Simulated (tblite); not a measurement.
# C2H3Cl2N (SMILES N/C(Cl)=C\Cl): GFN1-xTB

Aim: the electronic atomisation energy of C2H3Cl2N at GFN1-xTB, from 5 runs. 

The calculation is run with tblite 0.8.0.

13 further runs of the same task are left out: 13 set aside as unsound or not needed.

**1. Starting point**

C2H3Cl2N: 8 atoms, total charge 0, spin state singlet. As SMILES, `N/C(Cl)=C\Cl`. Geometry: relaxed at GFN2-xTB. This is one conformer, not always the lowest.

Bond lengths: N1–C2 1.367 Å, C2–Cl3 1.728 Å, C2–C4 1.334 Å, C4–Cl5 1.730 Å, N1–H6 1.007 Å, N1–H7 1.009 Å, C4–H8 1.073 Å. Angles: N1–C2–Cl3 114.3°, N1–C2–C4 126.7°, Cl3–C2–C4 118.9°, C2–C4–Cl5 120.5°, C2–N1–H6 116.9°, C2–N1–H7 114.7°, C2–C4–H8 124.3°, Cl5–C4–H8 115.3°, H6–N1–H7 115.8°.

**2. Energy and forces at GFN1-xTB**

The input, calc.py:

```python
import json
import numpy as np
from tblite.interface import Calculator

symbols = ["N", "C", "Cl", "C", "Cl", "H", "H", "H"]
numbers = np.array([7, 6, 17, 6, 17, 1, 1, 1])
positions = np.array([  # bohr
    [0.999608, 2.060047, 0.595472],
    [0.292945, -0.423733, 0.676276],
    [1.135914, -1.974802, 3.423862],
    [-0.837583, -1.728816, -1.159895],
    [-1.736847, -0.248745, -3.932482],
    [1.199901, 2.953888, 2.263155],
    [0.186365, 3.076361, -0.797975],
    [-1.240284, -3.714181, -1.068413],
])

calculator = Calculator("GFN1-xTB", numbers, positions, charge=0, uhf=0)
calculator.set("verbosity", 0)
calculator.set("accuracy", 0.1)
calculator.add("spin-polarization", 1.0)
sp = calculator.singlepoint()

print(f"Energy: {sp.get('energy') * 27.211386:.8f} eV")
eps = np.atleast_2d(sp.get("orbital-energies")) * 27.211386
occ = np.atleast_2d(sp.get("orbital-occupations"))
filled = occ.sum(axis=0) if eps.shape[0] == 1 else occ[0]
homo = np.nonzero(filled > 0.5)[0].max()
print("  MO   occupation   energy/eV")
for i in range(max(0, homo - 4), min(eps.shape[1], homo + 5)):
    print(f"{i + 1:4d} {filled[i]:10.4f} {eps[0, i]:12.4f}")
mu = sp.get("dipole") * 2.541746
print(f"|mu|: {np.linalg.norm(mu):.4f} D, components " + " ".join(f"{c:.4f}" for c in mu))
q = sp.get("charges")
g = sp.get("gradient")
print("atom     charge      dE/dx        dE/dy        dE/dz   (Eh/bohr)")
for i, s in enumerate(symbols):
    print(f"{s:<2}{i + 1:<3} {q[i]:9.4f} {g[i, 0]:12.7f} {g[i, 1]:12.7f} {g[i, 2]:12.7f}")
print(f"gradient norm {np.linalg.norm(g):.6f} Eh/bohr")
out = {k: np.asarray(sp.get(k)).tolist() for k in ("energy", "gradient", "charges", "dipole", "orbital-energies", "orbital-occupations")}
out.update(symbols=symbols, positions=(positions * 0.529177210903).tolist())
json.dump(out, open("results.json", "w"))
```

Launch:

```sh
python calc.py
```

The program printed:

```text
Energy: -477.08563801 eV
  MO   occupation   energy/eV
  11     1.0000     -13.1833
  12     1.0000     -12.8190
  13     1.0000     -12.5982
  14     1.0000     -12.3830
  15     1.0000     -10.7482
  16     0.0000      -6.5153
  17     0.0000      -5.7254
  18     0.0000      -4.4084
  19     0.0000      -3.5603
|mu|: 2.0591 D, components -0.3291 1.7262 1.0731
atom     charge      dE/dx        dE/dy        dE/dz   (Eh/bohr)
N 1     -0.4338   -0.0022668   -0.0052065    0.0029993
C 2      0.2245    0.0012628    0.0113037   -0.0046336
Cl3     -0.1201   -0.0004582   -0.0014179   -0.0003777
C 4     -0.0293   -0.0015179   -0.0069675    0.0016813
Cl5     -0.1339    0.0005200   -0.0019249    0.0025473
H 6      0.2239    0.0012341    0.0015123    0.0007660
H 7      0.2246    0.0010269    0.0000838   -0.0004107
H 8      0.0441    0.0001991    0.0026170   -0.0025720
gradient norm 0.016665 Eh/bohr
```

Wall time 0.33 s (1 thread of Intel Xeon at 2.50GHz (Skylake/Cascade Lake), shared host).

**3. The C atom: the energy at GFN1-xTB**

The input, script.py:

```python
"""GFN1-xTB single point"""
import json
import numpy as np
from tblite.interface import Calculator

symbols = ["C"]
numbers = np.array([6])
positions = np.array([  # bohr
    [0.000000, 0.000000, 0.000000],
])

calculator = Calculator("GFN1-xTB", numbers, positions, charge=0, uhf=2)
calculator.set("accuracy", 0.1)
calculator.add("spin-polarization", 1.0)
sp = calculator.singlepoint()

print(f"E(total): {sp.get('energy'):.8f} Eh")
eps = np.atleast_2d(sp.get("orbital-energies")) * 27.211386
occ = np.atleast_2d(sp.get("orbital-occupations"))
filled = occ.sum(axis=0) if eps.shape[0] == 1 else occ[0]
homo = np.nonzero(filled > 0.5)[0].max()
print(f"HOMO {eps[0, homo]:.4f} eV")
if homo + 1 < eps.shape[1]:
    print(f"LUMO {eps[0, homo + 1]:.4f} eV, gap {eps[0, homo + 1] - eps[0, homo]:.4f} eV")
mu = sp.get("dipole") * 2.541746
print(f"|mu|: {np.linalg.norm(mu):.4f} D, components " + " ".join(f"{c:.4f}" for c in mu))
q = sp.get("charges")
print("Charges:", " ".join(f"{s}{i + 1}={c:+.4f}" for i, (s, c) in enumerate(zip(symbols, q))))
out = {k: np.asarray(sp.get(k)).tolist() for k in ("energy", "gradient", "charges", "dipole", "orbital-energies", "orbital-occupations")}
out.update(symbols=symbols, positions=(positions * 0.529177210903).tolist())
json.dump(out, open("results.json", "w"))
```

Launch:

```sh
python script.py
```

The program printed:

```text
------------------------------------------------------------
  cycle        total energy    energy error   density error
------------------------------------------------------------
      1     -1.784671808014  -1.7846718E+00   1.0000000E+00
      2     -1.784671808014   0.0000000E+00   6.0000000E-01
      3     -1.784671808014   0.0000000E+00   3.5996400E-05
      4     -1.784671808014   0.0000000E+00   1.1191048E-13
------------------------------------------------------------

 total:                                   0.001 sec
E(total): -1.78467181 Eh
HOMO -11.2868 eV
|mu|: 0.0000 D, components 0.0000 0.0000 0.0000
Charges: C1=+0.0000
```

Run time: 0.36 s. Hardware: 1 thread of Intel Xeon at 2.50GHz (Skylake/Cascade Lake), shared host.

**4. The Cl atom: the energy at GFN1-xTB**

The input, calc.py:

```python
"""GFN1-xTB single point with ASE"""
import json
import numpy as np
from ase import Atoms
from ase.units import Bohr
from tblite.ase import TBLite
from ase.units import Debye

molecule = Atoms(["Cl"], positions=Bohr * np.array([
    [0.000000, 0.000000, 0.000000],
]))
start = molecule.get_positions()

molecule.calc = TBLite(
    method="GFN1-xTB",
    multiplicity=2,
    accuracy=0.1,
    spin_polarization=1.0,
    verbosity=0,
)
print(f"Energy: {molecule.get_potential_energy():.6f} eV")
print(f"Dipole: {np.linalg.norm(molecule.get_dipole_moment()) / Debye:.4f} D")
print("Charges:", np.round(molecule.get_charges(), 4))
json.dump(dict(energy=molecule.get_potential_energy(), forces=molecule.get_forces().tolist(), dipole=molecule.get_dipole_moment().tolist(), charges=molecule.get_charges().tolist(),
               symbols=molecule.get_chemical_symbols(), start=start.tolist(), final=molecule.positions.tolist()), open("results.json", "w"))
```

Run the same way, it converges to -4.17438 Eh (log not shown).

**5. The H atom: the energy at GFN1-xTB**

The input, calc.py:

```python
"""GFN1-xTB single point"""
import json
import numpy as np
from tblite.interface import Calculator

symbols = ["H"]
numbers = np.array([1])
positions = np.array([  # bohr
    [0.000000, 0.000000, 0.000000],
])

calc = Calculator("GFN1-xTB", numbers, positions, charge=0, uhf=1)
calc.set("accuracy", 0.1)
calc.add("spin-polarization", 1.0)
wfn = calc.singlepoint()

print(f"Total energy: {wfn.get('energy') * 627.5095:.8f} kcal/mol")
eps = np.atleast_2d(wfn.get("orbital-energies")) * 27.211386
occ = np.atleast_2d(wfn.get("orbital-occupations"))
filled = occ.sum(axis=0) if eps.shape[0] == 1 else occ[0]
homo = np.nonzero(filled > 0.5)[0].max()
print(f"HOMO {eps[0, homo]:.4f} eV")
if homo + 1 < eps.shape[1]:
    print(f"LUMO {eps[0, homo + 1]:.4f} eV, gap {eps[0, homo + 1] - eps[0, homo]:.4f} eV")
mu = wfn.get("dipole") * 2.541746
print(f"Dipole moment: {np.linalg.norm(mu):.4f} D, components " + " ".join(f"{c:.4f}" for c in mu))
q = wfn.get("charges")
print("Charges:", " ".join(f"{s}{i + 1}={c:+.4f}" for i, (s, c) in enumerate(zip(symbols, q))))
out = {k: np.asarray(wfn.get(k)).tolist() for k in ("energy", "gradient", "charges", "dipole", "orbital-energies", "orbital-occupations")}
out.update(symbols=symbols, positions=(positions * 0.529177210903).tolist())
json.dump(out, open("results.json", "w"))
```

Run the same way, it converges to -0.43724 Eh (log not shown).

**6. The N atom: a single-point energy at GFN1-xTB**

The input, geom.xyz:

```xyz
1

N      0.000000     0.000000     0.000000
```

The input, calc.py:

```python
import json
import numpy as np
from ase.io import read
from tblite.ase import TBLite
from ase.units import kJ, mol as mol_
from ase.units import Debye

molecule = read("geom.xyz")
start = molecule.get_positions()

molecule.calc = TBLite(
    method="GFN1-xTB",
    multiplicity=4,
    accuracy=0.1,
    spin_polarization=1.0,
    verbosity=0,
)
print(f"E: {molecule.get_potential_energy() / (kJ / mol_):.6f} kJ/mol")
print(f"Dipole: {np.linalg.norm(molecule.get_dipole_moment()) / Debye:.4f} D")
print("Charges:", np.round(molecule.get_charges(), 4))
json.dump(dict(energy=molecule.get_potential_energy(), forces=molecule.get_forces().tolist(), dipole=molecule.get_dipole_moment().tolist(), charges=molecule.get_charges().tolist(),
               symbols=molecule.get_chemical_symbols(), start=start.tolist(), final=molecule.positions.tolist()), open("results.json", "w"))
```

Launch:

```sh
python calc.py
```

The program printed:

```text
E: -7902.183961 kJ/mol
Dipole: 0.0000 D
Charges: [0.]
```

Run time: 1.6 s. Hardware: 1 thread of Intel Xeon at 2.50GHz (Skylake/Cascade Lake), shared host; peak memory 0.091 GiB.

**7. Summary of results**

At GFN1-xTB:

| quantity | value |
| --- | --- |
| molecule: total energy | -17.53257 Eh |
| molecule: dipole moment | 2.06 D |
| molecule: HOMO energy | -10.75 eV |
| molecule: LUMO energy | -6.52 eV |
| molecule: HOMO–LUMO gap | 4.23 eV |
| molecule: largest force on an atom | 0.632 eV/Å |
| C atom: total energy | -1.78467 Eh |
| C atom: dipole moment | 0.00 D |
| C atom: HOMO energy (as the program lists it) | -11.29 eV |
| C atom: largest force on an atom | 0.000 eV/Å |
| Cl atom: total energy | -4.17438 Eh |
| Cl atom: dipole moment | 0.00 D |
| Cl atom: largest force on an atom | 0.000 eV/Å |
| H atom: total energy | -0.43724 Eh |
| H atom: dipole moment | 0.00 D |
| H atom: HOMO energy (as the program lists it) | -12.87 eV |
| H atom: largest force on an atom | 0.000 eV/Å |
| N atom: total energy | -3.00978 Eh |
| N atom: dipole moment | 0.00 D |
| N atom: largest force on an atom | 0.000 eV/Å |
| electronic atomisation energy | 35.183 eV |

What this shows: Taking the molecule apart into free atoms costs 35.18 eV (811 kcal/mol), before zero-point energy and without spin-orbit coupling. The largest force (molecule) is 0.63 eV/Å: the shape isn't a stationary point for this species at this level. Tight-binding and semi-empirical models aren't fitted to free atoms, so this value can be far from the true one. Mulliken charges (molecule) run from -0.43 on N1 to +0.22 on H7.
